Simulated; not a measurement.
# C2H7AlOSi: molecular dynamics, part 2 of 2

Purpose: to follow the molecule's vibrations and see whether its bonds hold. The start is relaxed first. Runs: 166 steps of 1 fs at constant energy, with velocities drawn for 500 K; 166 steps of 1 fs at constant energy, with velocities drawn for 100 K; 40 steps of 3 fs at constant energy, with velocities drawn for 50 K. SMILES of the start: [CH3][AlH][SiH2]C=O.

RKS B3LYP-D4/STO-3G. Earlier steps stand in the parts before.

## (10) What the atoms did

The trajectory, every 12 steps (energies from step 0):

| time (fs) | T (K) | potential energy change (meV/atom) | total energy change (meV/atom) |
| --- | --- | --- | --- |
| 0.0 | 100 | 0.0 | 0.00 |
| 12.0 | 170 | -7.6 | -0.05 |
| 24.0 | 122 | -2.4 | -0.03 |
| 36.0 | 116 | -1.6 | 0.06 |
| 48.0 | 145 | -4.8 | 0.06 |
| 60.0 | 139 | -4.2 | -0.03 |
| 72.0 | 132 | -3.5 | -0.05 |
| 84.0 | 148 | -5.1 | 0.01 |
| 96.0 | 139 | -4.1 | 0.04 |
| 108.0 | 152 | -5.7 | -0.09 |
| 120.0 | 127 | -3.0 | -0.14 |
| 132.0 | 159 | -6.4 | -0.04 |
| 144.0 | 116 | -1.6 | 0.05 |
| 156.0 | 104 | -0.4 | 0.03 |
| 166.0 | 145 | -4.8 | 0.00 |

time (fs), T (K) and a bar:
```
      0.0        100 #####
      7.0        182 ##############################
     14.0        181 ##############################
     22.0        133 ###############
     29.0         83 
     36.0        116 ##########
     43.0        171 ###########################
     51.0        158 #######################
     58.0        134 ################
     65.0        136 ################
     72.0        132 ###############
     79.0        131 ##############
     87.0        154 ######################
     94.0        172 ###########################
    101.0        120 ###########
    108.0        152 #####################
    115.0        145 ###################
    123.0         99 #####
    130.0        153 #####################
    137.0        135 ################
    144.0        116 ##########
    152.0        126 #############
    159.0        116 ##########
    166.0        145 ###################
```

Maxima of the velocity power spectrum (cm⁻¹, relative height; resolution about 400 cm⁻¹): 500 (81), 1710 (17), 2610 (19), 3110 (12).

## (11) Positions and forces

Positions (Å) and forces (eV/Å):

```xyz
12
time_fs=21.0 T=139 dE=-0.0502
C    -1.469    0.815    1.668   -0.498   -0.471   -0.174
Al   -0.445   -0.570    0.764    0.278    0.241    0.809
Si    1.702   -0.072   -0.029   -0.040   -0.441   -0.398
C     1.468    0.391   -1.880   -0.680    0.021    0.903
O     0.350    0.686   -2.375   -0.180   -0.012   -0.319
H    -1.738    1.664    1.012    0.410   -0.023    0.292
H    -2.440    0.457    2.076    0.530   -0.062   -0.210
H    -0.893    1.180    2.540   -0.111    0.222   -0.356
H    -0.919   -2.000    0.874    0.026    0.169   -0.269
H     2.366    1.110    0.469   -0.046    0.119    0.292
H     2.756   -1.097   -0.026   -0.476    0.217    0.109
H     2.380    0.465   -2.498    0.787    0.020   -0.680
12
time_fs=42.0 T=161 dE=-0.0778
C    -1.446    0.776    1.697   -0.576    0.496   -0.278
Al   -0.436   -0.548    0.790    0.213   -0.271    0.061
Si    1.651   -0.066   -0.041   -0.434    0.757    0.325
C     1.498    0.436   -1.887   -0.767   -0.097    0.874
O     0.387    0.645   -2.438   -0.057    0.106   -0.300
H    -1.594    1.706    1.104    0.260   -0.380    0.466
H    -2.454    0.454    2.023    0.425   -0.003   -0.054
H    -0.864    1.021    2.599   -0.218    0.336    0.050
H    -0.896   -1.962    0.847   -0.161   -0.333   -0.128
H     2.310    0.990    0.716   -0.082    0.097   -0.306
H     2.601   -1.111    0.007    0.563   -0.831   -0.069
H     2.429    0.497   -2.476    0.834    0.123   -0.642
12
time_fs=62.0 T=141 dE=-0.0531
C    -1.427    0.790    1.755   -0.408   -0.192   -0.805
Al   -0.419   -0.574    0.844   -0.666    0.101   -0.381
Si    1.614   -0.057   -0.034    0.818   -0.546   -0.261
C     1.495    0.472   -1.891   -0.652   -0.294    0.506
O     0.429    0.624   -2.539    0.041    0.043   -0.104
H    -1.468    1.690    1.095    0.181   -0.389    0.584
H    -2.470    0.439    1.835    0.120    0.217    0.329
H    -1.071    1.088    2.749   -0.024    0.067   -0.077
H    -1.093   -1.852    0.355    0.217    0.318    0.407
H     2.373    1.041    0.538    0.035   -0.173    0.149
H     2.484   -1.256   -0.030   -0.166    0.727   -0.045
H     2.474    0.657   -2.395    0.506    0.121   -0.301
12
time_fs=83.0 T=161 dE=-0.0794
C    -1.454    0.777    1.806    1.165    0.384   -0.269
Al   -0.462   -0.574    0.864    0.346    0.472   -0.175
Si    1.637   -0.064   -0.038   -0.839   -0.424   -0.451
C     1.474    0.510   -1.881   -0.069    0.274   -0.084
O     0.479    0.599   -2.649    0.020   -0.183    0.485
H    -1.304    1.745    1.285   -0.291   -0.251    0.278
H    -2.526    0.602    1.924   -0.030   -0.059    0.114
H    -0.975    0.901    2.798   -0.485    0.042   -0.116
H    -1.087   -1.893    0.635   -0.150   -0.591   -0.079
H     2.317    1.030    0.603    0.238    0.191    0.114
H     2.628   -1.118   -0.229   -0.190    0.085    0.356
H     2.477    0.809   -2.297    0.284    0.062   -0.173
12
time_fs=104.0 T=109 dE=-0.0117
C    -1.411    0.784    1.857    0.312   -0.684    0.075
Al   -0.474   -0.565    0.854    0.209   -0.398    0.623
Si    1.577   -0.069   -0.067   -0.265    1.123   -0.157
C     1.540    0.582   -1.914   -0.336   -0.430    0.129
O     0.522    0.547   -2.661    0.364    0.045    0.286
H    -1.317    1.823    1.531   -0.096    0.026   -0.212
H    -2.464    0.479    1.857   -0.216    0.441    0.309
H    -1.040    0.752    2.904   -0.311   -0.058   -0.354
H    -0.904   -2.028    1.058    0.071    0.722   -0.310
H     2.278    0.975    0.675   -0.270   -0.009   -0.181
H     2.489   -1.145    0.084    0.537   -0.753   -0.358
H     2.497    1.025   -2.331    0.001   -0.025    0.150
12
time_fs=124.0 T=104 dE=-0.0050
C    -1.423    0.753    1.891    0.763   -0.100    0.420
Al   -0.456   -0.560    0.893   -0.351    0.291   -0.073
Si    1.518   -0.044   -0.119    1.541   -0.761    1.099
C     1.551    0.588   -1.864    0.186    0.842   -1.082
O     0.592    0.500   -2.666   -0.216    0.074   -0.631
H    -1.112    1.740    1.544   -0.389    0.396   -0.140
H    -2.521    0.665    1.878    0.280    0.076    0.040
H    -1.064    0.719    2.941   -0.457   -0.116   -0.251
H    -0.964   -1.933    0.771   -0.294   -0.741   -0.008
H     2.275    0.969    0.597    0.029   -0.117    0.067
H     2.457   -1.188   -0.260   -0.531    0.533    0.345
H     2.528    1.102   -2.208   -0.561   -0.379    0.214
12
time_fs=145.0 T=120 dE=-0.0253
C    -1.401    0.768    1.942   -0.132   -0.606   -0.191
Al   -0.484   -0.582    0.915   -0.105    0.160   -0.256
Si    1.562   -0.040   -0.062   -1.116   -0.414   -0.944
C     1.504    0.643   -1.923    0.759    0.169   -0.024
O     0.616    0.482   -2.801    0.098   -0.041    0.601
H    -1.132    1.796    1.679   -0.139    0.075   -0.253
H    -2.477    0.598    1.753    0.143    0.480    0.209
H    -1.252    0.702    3.026    0.001   -0.238    0.118
H    -1.218   -1.904    0.655    0.456    0.515    0.153
H     2.358    0.877    0.694    0.377    0.259    0.119
H     2.309   -1.268   -0.215    0.387    0.025    0.015
H     2.472    1.203   -2.252   -0.729   -0.383    0.453
12
time_fs=166.0 T=145 dE=-0.0578
C    -1.412    0.749    1.972    0.381    0.052   -0.091
Al   -0.500   -0.545    0.902    0.675    0.138   -0.261
Si    1.561   -0.068   -0.077   -0.455    1.127   -0.015
C     1.457    0.650   -1.885    1.057    0.764   -0.214
O     0.661    0.456   -2.836   -0.195   -0.306    0.379
H    -0.988    1.757    1.856   -0.347    0.035   -0.198
H    -2.501    0.773    1.856    0.022    0.155   -0.149
H    -1.223    0.497    3.015   -0.030   -0.200    0.507
H    -0.978   -1.943    0.738   -0.327   -0.268    0.021
H     2.341    1.006    0.552   -0.363   -0.355   -0.037
H     2.499   -1.147   -0.126    0.223   -0.527   -0.139
H     2.314    1.419   -2.073   -0.641   -0.614    0.197
```

Reading of run 2. The temperature starts at 100 K and averages 134 K in the second half, where it ranges from 99 to 172 K; the start was no minimum (force components up to 1.1 eV/Å), and the potential energy that it sheds (4 meV/atom) turns into motion, which in so few atoms is no thermal temperature. The total energy strays from its start by at most 0.17 meV/atom, 1.2 % of the mean kinetic energy, so a step of 1 fs is short enough over this time. No bond forms or breaks.

## (12) Run 3

40 steps of 3 fs at constant energy, with velocities drawn for 50 K, from the relaxed start.

input.yaml

```yaml
crystal:
  periodic: [false, false, false]
  atoms:
    - { symbol: C, position_ang: [-1.873985, 0.253299, 0.930235] }
    - { symbol: Al, position_ang: [-0.114915, -0.35917, 1.374773] }
    - { symbol: Si, position_ang: [1.526532, -0.376631, -0.247318] }
    - { symbol: C, position_ang: [0.934329, 0.331928, -1.926264] }
    - { symbol: O, position_ang: [0.990951, 1.534241, -2.292558] }
    - { symbol: H, position_ang: [-2.337807, -0.383212, 0.162751] }
    - { symbol: H, position_ang: [-2.556227, 0.269854, 1.789509] }
    - { symbol: H, position_ang: [-1.85466, 1.269555, 0.511355] }
    - { symbol: H, position_ang: [0.197173, -0.834967, 2.766334] }
    - { symbol: H, position_ang: [2.699104, 0.383189, 0.138212] }
    - { symbol: H, position_ang: [1.998645, -1.715218, -0.54471] }
    - { symbol: H, position_ang: [0.467958, -0.428167, -2.62822] }
basis:
  gaussian: { orbitals: STO-3G }
hamiltonian:
  xc: b3lyp
  dispersion: d4
md:
  timestep: 3.0
  n_steps: 40
  ensemble: nve
  temperature: 50.0
  initial_velocities: maxwell_boltzmann
  seed: 551607
scf:
  lower_state_search: "off"
```

Launch:

```
$ dft run input.yaml --threads 1 --pin off --max-ram 2048MiB --backend cpu --events-out ev --progress --plain --runs-dir out
```

Log (excerpt; [...] marks lines left out):

```text
Warning: RAYON_NUM_THREADS=1 ignored (pool sized by the plan → 1); use --threads N
[...]
Functional definition: B3LYP
[...]
546 factors; integrals over basis functions are off by at most 1.0e-5 eV
[...]
mean field -18484.79846014 eV, -679.3038139637 hartree, gradient 2.8e-6 eV, S^2 0.000000; 0 other end points of the search recorded, 0 dependent functions left out
[...]
reference -18484.79866845 eV, -679.3038216189 hartree; 27, 27 occupied and 13, 13 virtual orbitals, 546 factors
[...]
Atom 8 at     0.129965    -1.091274     2.671766 Å, force     0.056299    -0.129629     0.230773 eV/Å
Atom 9 at     2.677977     0.511668     0.181442 Å, force    -0.250926    -0.072104    -0.116958 eV/Å
Atom 10 at     2.079034    -1.599777    -0.493301 Å, force     0.151299    -0.425457    -0.196131 eV/Å
Atom 11 at     0.096721    -0.326300    -2.376068 Å, force     0.127429    -0.034479     0.075809 eV/Å
Dipole moment:    -0.139996    -0.303646     0.375475 e Å
Checks for a lower state left out: stability, starts, cluster_reference, orbital_swaps, neighbouring_geometries, increment
```

Run time: 43 s. Hardware: 1 thread of Intel Xeon 6975P-C (Granite Rapids), shared host; peak memory 0.11 GiB.

## (13) Frames and traces

One step in 2; energies are changes from step 0:

```
time (fs)  T (K)  potential energy change (meV/atom)  total energy change (meV/atom)
      0.0     50                                 0.0                            0.00
      6.0     30                                 4.2                            2.12
     12.0     30                                 2.9                            0.77
     18.0     36                                 4.1                            2.65
     24.0     34                                 2.5                            0.83
     30.0     22                                 5.6                            2.60
     36.0     27                                 3.0                            0.57
     42.0     29                                 5.6                            3.33
     48.0     24                                 3.9                            1.07
     54.0     23                                 5.1                            2.23
     60.0     28                                 3.0                            0.64
     66.0     25                                 6.0                            3.32
     72.0     28                                 2.9                            0.47
     78.0     23                                 5.1                            2.18
     84.0     28                                 3.1                            0.65
     90.0     22                                 6.0                            2.89
     96.0     24                                 3.6                            0.85
    102.0     22                                 5.5                            2.48
    108.0     24                                 3.3                            0.50
    114.0     18                                 7.0                            3.64
    120.0     28                                 3.3                            0.83
```

time (fs), T (K) and a bar:
```
      0.0         50 ##############################
      6.0         30 #############
      9.0         24 ########
     15.0         26 ##########
     21.0         32 ###############
     27.0         26 ##########
     30.0         22 ######
     36.0         27 ###########
     42.0         29 ############
     48.0         24 ########
     51.0         18 ###
     57.0         19 ###
     63.0         27 ###########
     69.0         22 ######
     72.0         28 ###########
     78.0         23 #######
     84.0         28 ###########
     90.0         22 ######
     93.0         15 
     99.0         22 ######
    105.0         24 ########
    111.0         15 
    114.0         18 ###
    120.0         28 ###########
```

## (14) Positions and forces

Positions (Å) and forces (eV/Å):

```xyz
12
time_fs=15.0 T=26 dE=0.0543
C    -1.844    0.259    0.915    0.170   -0.271   -0.324
Al   -0.119   -0.378    1.389    0.350   -0.299    0.671
Si    1.522   -0.366   -0.235   -0.046   -0.416   -0.536
C     0.899    0.339   -1.919    0.197    0.707   -0.352
O     1.008    1.535   -2.324   -0.045   -0.611    0.426
H    -2.298   -0.354    0.135   -0.106   -0.304   -0.179
H    -2.545    0.292    1.735   -0.457   -0.009    0.617
H    -1.806    1.254    0.490    0.112    0.687   -0.189
H     0.150   -0.893    2.808   -0.063    0.211   -0.619
H     2.685    0.426    0.088    0.121    0.056    0.136
H     2.026   -1.707   -0.574   -0.179    0.445    0.179
H     0.414   -0.396   -2.632   -0.053   -0.196    0.169
12
time_fs=30.0 T=22 dE=0.0670
C    -1.846    0.276    0.890    1.041   -0.996    0.058
Al   -0.109   -0.401    1.405   -0.311    0.163   -0.314
Si    1.514   -0.348   -0.243    0.144    0.418    0.694
C     0.889    0.340   -1.903   -0.114    0.901   -0.405
O     1.020    1.525   -2.341   -0.066   -0.923    0.295
H    -2.285   -0.344    0.107   -0.122   -0.211   -0.177
H    -2.542    0.310    1.705   -0.730    0.045    0.765
H    -1.774    1.264    0.478    0.097    0.993   -0.366
H     0.180   -0.944    2.783   -0.056    0.067   -0.129
H     2.672    0.421    0.202   -0.184   -0.068   -0.228
H     2.013   -1.657   -0.524    0.185   -0.496   -0.180
H     0.282   -0.403   -2.514    0.117    0.107   -0.012
12
time_fs=45.0 T=30 dE=0.0491
C    -1.825    0.276    0.896    0.547   -0.818   -0.208
Al   -0.114   -0.412    1.397   -0.141    0.293   -0.557
Si    1.513   -0.336   -0.227    0.014   -0.183   -0.287
C     0.857    0.351   -1.890    0.044    0.329   -0.093
O     1.038    1.510   -2.356   -0.079   -0.357    0.143
H    -2.250   -0.345    0.098   -0.106    0.003   -0.086
H    -2.555    0.331    1.685   -0.516    0.006    0.646
H    -1.710    1.265    0.485   -0.012    0.836   -0.385
H     0.160   -0.958    2.736    0.119   -0.275    0.660
H     2.663    0.469    0.103    0.154    0.059    0.125
H     2.019   -1.652   -0.584   -0.002    0.079    0.101
H     0.239   -0.387   -2.489   -0.023    0.029   -0.058
12
time_fs=60.0 T=28 dE=0.0360
C    -1.814    0.279    0.894   -0.701   -0.429    0.177
Al   -0.117   -0.421    1.390    0.156    0.032   -0.099
Si    1.521   -0.326   -0.222    0.116   -0.430   -0.291
C     0.825    0.365   -1.883    0.213   -0.747    0.236
O     1.053    1.493   -2.366    0.080    0.774   -0.212
H    -2.305   -0.324    0.106    0.223    0.136    0.122
H    -2.527    0.312    1.730    0.053   -0.019    0.003
H    -1.753    1.294    0.508    0.108    0.391   -0.237
H     0.114   -1.001    2.750    0.038   -0.054    0.100
H     2.671    0.485    0.118   -0.013    0.033    0.023
H     2.059   -1.654   -0.550   -0.181    0.406    0.065
H     0.182   -0.350   -2.483   -0.091   -0.093    0.112
12
time_fs=75.0 T=17 dE=0.0711
C    -1.844    0.290    0.909   -0.623   -0.319    0.153
Al   -0.114   -0.427    1.382   -0.319   -0.122    0.441
Si    1.530   -0.321   -0.229    0.120    0.600    0.360
C     0.835    0.363   -1.874   -0.462   -0.821    0.615
O     1.060    1.482   -2.374    0.230    0.840   -0.521
H    -2.314   -0.320    0.095    0.310    0.420    0.563
H    -2.580    0.321    1.756    0.626   -0.039   -0.679
H    -1.763    1.317    0.510   -0.029   -0.186    0.075
H     0.117   -1.062    2.758   -0.050    0.268   -0.573
H     2.649    0.527    0.173   -0.180   -0.200   -0.137
H     2.074   -1.607   -0.535    0.241   -0.483   -0.134
H     0.057   -0.316   -2.351    0.135    0.040   -0.163
12
time_fs=90.0 T=22 dE=0.0714
C    -1.845    0.286    0.936   -0.889    0.174   -0.093
Al   -0.134   -0.427    1.369    0.574   -0.273    0.281
Si    1.544   -0.319   -0.223   -0.399   -0.149   -0.119
C     0.813    0.372   -1.855    0.283   -0.544    0.093
O     1.073    1.476   -2.391   -0.084    0.290   -0.120
H    -2.309   -0.319    0.112    0.204    0.484    0.673
H    -2.562    0.301    1.806    0.628    0.031   -0.941
H    -1.753    1.326    0.538   -0.186   -0.603    0.301
H     0.166   -1.079    2.702   -0.155    0.130   -0.183
H     2.650    0.531    0.111    0.272    0.218    0.176
H     2.131   -1.607   -0.566   -0.140    0.111    0.031
H     0.099   -0.344   -2.369   -0.108    0.131   -0.101
12
time_fs=105.0 T=24 dE=0.0522
C    -1.857    0.286    0.954   -0.575    0.568    0.013
Al   -0.128   -0.434    1.359   -0.230    0.295   -0.453
Si    1.545   -0.309   -0.216    0.048   -0.282   -0.291
C     0.824    0.361   -1.866    0.133    0.452   -0.145
O     1.079    1.475   -2.402   -0.009   -0.236    0.167
H    -2.386   -0.275    0.158    0.213    0.082    0.254
H    -2.523    0.279    1.847    0.322    0.023   -0.523
H    -1.817    1.343    0.590    0.051   -0.674    0.275
H     0.069   -1.052    2.684    0.187   -0.292    0.543
H     2.669    0.534    0.162   -0.101   -0.111   -0.080
H     2.087   -1.624   -0.570   -0.072    0.323    0.151
H     0.065   -0.304   -2.381    0.034   -0.148    0.088
12
time_fs=120.0 T=28 dE=0.0391
C    -1.871    0.287    0.980    0.359    0.460    0.031
Al   -0.131   -0.438    1.357   -0.261    0.248   -0.110
Si    1.536   -0.302   -0.224    0.158    0.373    0.455
C     0.851    0.355   -1.867   -0.107    0.818   -0.760
O     1.085    1.476   -2.414   -0.049   -0.695    0.425
H    -2.376   -0.270    0.192   -0.154   -0.235   -0.336
H    -2.544    0.284    1.840   -0.072   -0.032    0.225
H    -1.819    1.333    0.623    0.043   -0.276    0.077
H     0.130   -1.091    2.672    0.056   -0.130    0.231
H     2.678    0.512    0.181   -0.251   -0.072   -0.117
H     2.079   -1.600   -0.493    0.151   -0.425   -0.196
H     0.097   -0.326   -2.376    0.127   -0.035    0.076
```

Reading of run 3. The temperature starts at 50 K and averages 23 K in the second half, where it ranges from 15 to 28 K. About half is expected from a start at a minimum: kinetic energy passes into potential energy until both shares match. The total energy strays from its start by at most 3.64 meV/atom, 133 % of the mean kinetic energy, which is poor: the step of 3 fs is too long for the fastest motion. The bonding pattern survives the run.

## (15) Outcome

The summary covers parts 1 to 2.

| quantity | value |
| --- | --- |
| relaxation of the start | 25 moves, 0.685 eV lower |
| run 1: length | 166 steps of 1 fs |
| run 1: temperature, first and last step | 500 and 348 K |
| run 1: temperature, second half | mean 300 K, from 241 to 366 K |
| run 1: potential energy, second half | +22 meV/atom from this run's first step |
| run 1: largest change of the total energy | 0.76 meV/atom |
| run 1: bonds formed or broken | 0 |
| run 2: length | 166 steps of 1 fs |
| run 2: temperature, first and last step | 100 and 145 K |
| run 2: temperature, second half | mean 134 K, from 99 to 172 K |
| run 2: potential energy, second half | -4 meV/atom from this run's first step |
| run 2: largest change of the total energy | 0.17 meV/atom |
| run 2: bonds formed or broken | 0 |
| run 3: length | 40 steps of 3 fs |
| run 3: temperature, first and last step | 50 and 28 K |
| run 3: temperature, second half | mean 23 K, from 15 to 28 K |
| run 3: potential energy, second half | +5 meV/atom from this run's first step |
| run 3: largest change of the total energy | 3.64 meV/atom |
| run 3: bonds formed or broken | 0 |

In words: Mean temperatures of the second halves: 300 K, 134 K, 23 K. No bond formed or broke in any run. 120 fs on 12 atoms is far too short and small for converged averages. The nuclei move classically, without zero-point motion, which matters most for hydrogen. The basis is very small, so the numbers are rough.
